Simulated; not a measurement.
# AgH (SMILES [AgH]): PBE/def2-TZVPP (core potential)

What is the electronic atomisation energy of AgH at PBE/def2-TZVPP (core potential)? 

The calculation is run with an electronic-structure code.

**1. The system as given**

The species is AgH (2 atoms), typed as a singlet with charge 0. SMILES: `[AgH]`. The bond length is the measured one.

Bond lengths: Ag1–H2 1.618 Å.

**2. The energy at PBE/def2-TZVPP (core potential)**

File input.yaml:

```yaml
crystal:
  periodic: [false, false, false]
  atoms:
    - symbol: Ag
      position_ang: [0.000000, 0.000000, 0.000000]
    - symbol: H
      position_ang: [0.000000, 0.000000, 1.618100]
basis:
  gaussian: {orbitals: def2-TZVPP}
hamiltonian: {xc: {name: PBE}}
accuracy: high
output: {orbitals: {seedname: orbitals}}
```

The run is started by

```bash
dft run input.yaml --threads 1 --pin off --max-ram 3480MiB --events-out events.jsonl --progress --plain --runs-dir runs
```

Standard output:

```text
Warning: RAYON_NUM_THREADS=1 ignored (pool sized by the plan → 1); use --threads N
Functional definition: PBE
  name "PBE"
  parameter kappa = 0.804
  parameter beta = 0.06672455060314922
  exchange = pbe_x(kappa = kappa, mu = beta*pi^2/3)
  correlation = pbe_c(beta = beta)
988 factors; integrals over basis functions are off by at most 3.4e-9 eV
mean field evaluation 1: about -4013.5709 eV, gradient 3.2e1 eV
mean field evaluation 2: about -4005.6144 eV, gradient 7.2e1 eV
mean field evaluation 4: about -4015.6356 eV, gradient 4.3e0 eV
mean field evaluation 8: about -4015.6651 eV, gradient 2.0e-1 eV
mean field evaluation 16: about -4015.6652 eV, gradient 5.9e-6 eV
mean field -4015.66524345 eV, -147.5729757812 hartree, gradient 9.4e-9 eV, S^2 0.000000; 0 other end points of the search recorded, 0 dependent functions left out
reference -4015.66524653 eV, -147.5729758944 hartree; 10, 10 occupied and 60, 60 virtual orbitals, 988 factors
Total energy: -4015.66524653 eV, -147.5729758944 hartree
```

Run time: 3.3 s. Hardware: 1 thread of AMD EPYC 7R13 (Zen 3), shared host; peak memory 0.15 GiB.

**3. The Ag atom at the same level**

File molecule.yaml:

```yaml
crystal:
  periodic: [false, false, false]
  atoms:
    - {symbol: Ag, position_ang: [0.000000, 0.000000, 0.000000]}
basis:
  gaussian:
    orbitals: def2-TZVPP
accuracy: high
magnetization:
  spin_polarized: true
  initial_magnetization: 1
hamiltonian:
  xc: pbe
```

Run the same way, it converges to -146.98341 Eh (log not shown).

**4. The H atom, same level**

File run.yaml:

```yaml
crystal:
  periodic: [false, false, false]
  atoms:
    - symbol: H
      position_ang: [0.000000, 0.000000, 0.000000]
basis:
  gaussian: {orbitals: def2-TZVPP}
magnetization: {spin_polarized: true, initial_magnetization: 1}
hamiltonian: {xc: {name: PBE}}
accuracy: high
```

The run is started by

```bash
dft run run.yaml --threads 1 --pin off --max-ram 3480MiB --events-out events.jsonl --progress --plain --runs-dir runs
```

Standard output (excerpt; [...] marks lines left out):

```text
Warning: RAYON_NUM_THREADS=1 ignored (pool sized by the plan → 1); use --threads N
[... 6 set-up lines as earlier in the session ...]
92 factors; integrals over basis functions are off by at most 8.4e-10 eV
mean field evaluation 1: about -13.5919 eV, gradient 5.5e-1 eV
mean field evaluation 2: about -13.5961 eV, gradient 8.5e-2 eV
mean field evaluation 4: about -13.5952 eV, gradient 3.3e-3 eV
mean field evaluation 8: about -13.5952 eV, gradient 2.2e-9 eV
mean field -13.59523232 eV, -0.4996155727 hartree, gradient 2.2e-8 eV, S^2 0.750000; 0 other end points of the search recorded, 0 dependent functions left out
reference -13.59523475 eV, -0.4996156620 hartree; 1, 0 occupied and 13, 14 virtual orbitals, 92 factors
Total energy: -13.59523475 eV, -0.4996156620 hartree
```

It took 0.22 s on 1 thread of AMD EPYC 7R13 (Zen 3), shared host.

**5. What came out**

At PBE/def2-TZVPP (core potential):

| quantity | value |
| --- | --- |
| molecule: total energy | -147.57298 Eh |
| molecule: HOMO energy | -5.88 eV |
| molecule: LUMO energy | -2.90 eV |
| molecule: HOMO–LUMO gap | 2.98 eV |
| Ag atom: total energy | -146.98341 Eh |
| Ag atom: ⟨S²⟩ | 0.751 |
| H atom: total energy | -0.49962 Eh |
| H atom: ⟨S²⟩ | 0.750 |
| electronic atomisation energy | 2.448 eV |

In words: Taking the molecule apart into free atoms costs 2.45 eV (56 kcal/mol), before zero-point energy and without spin-orbit coupling.
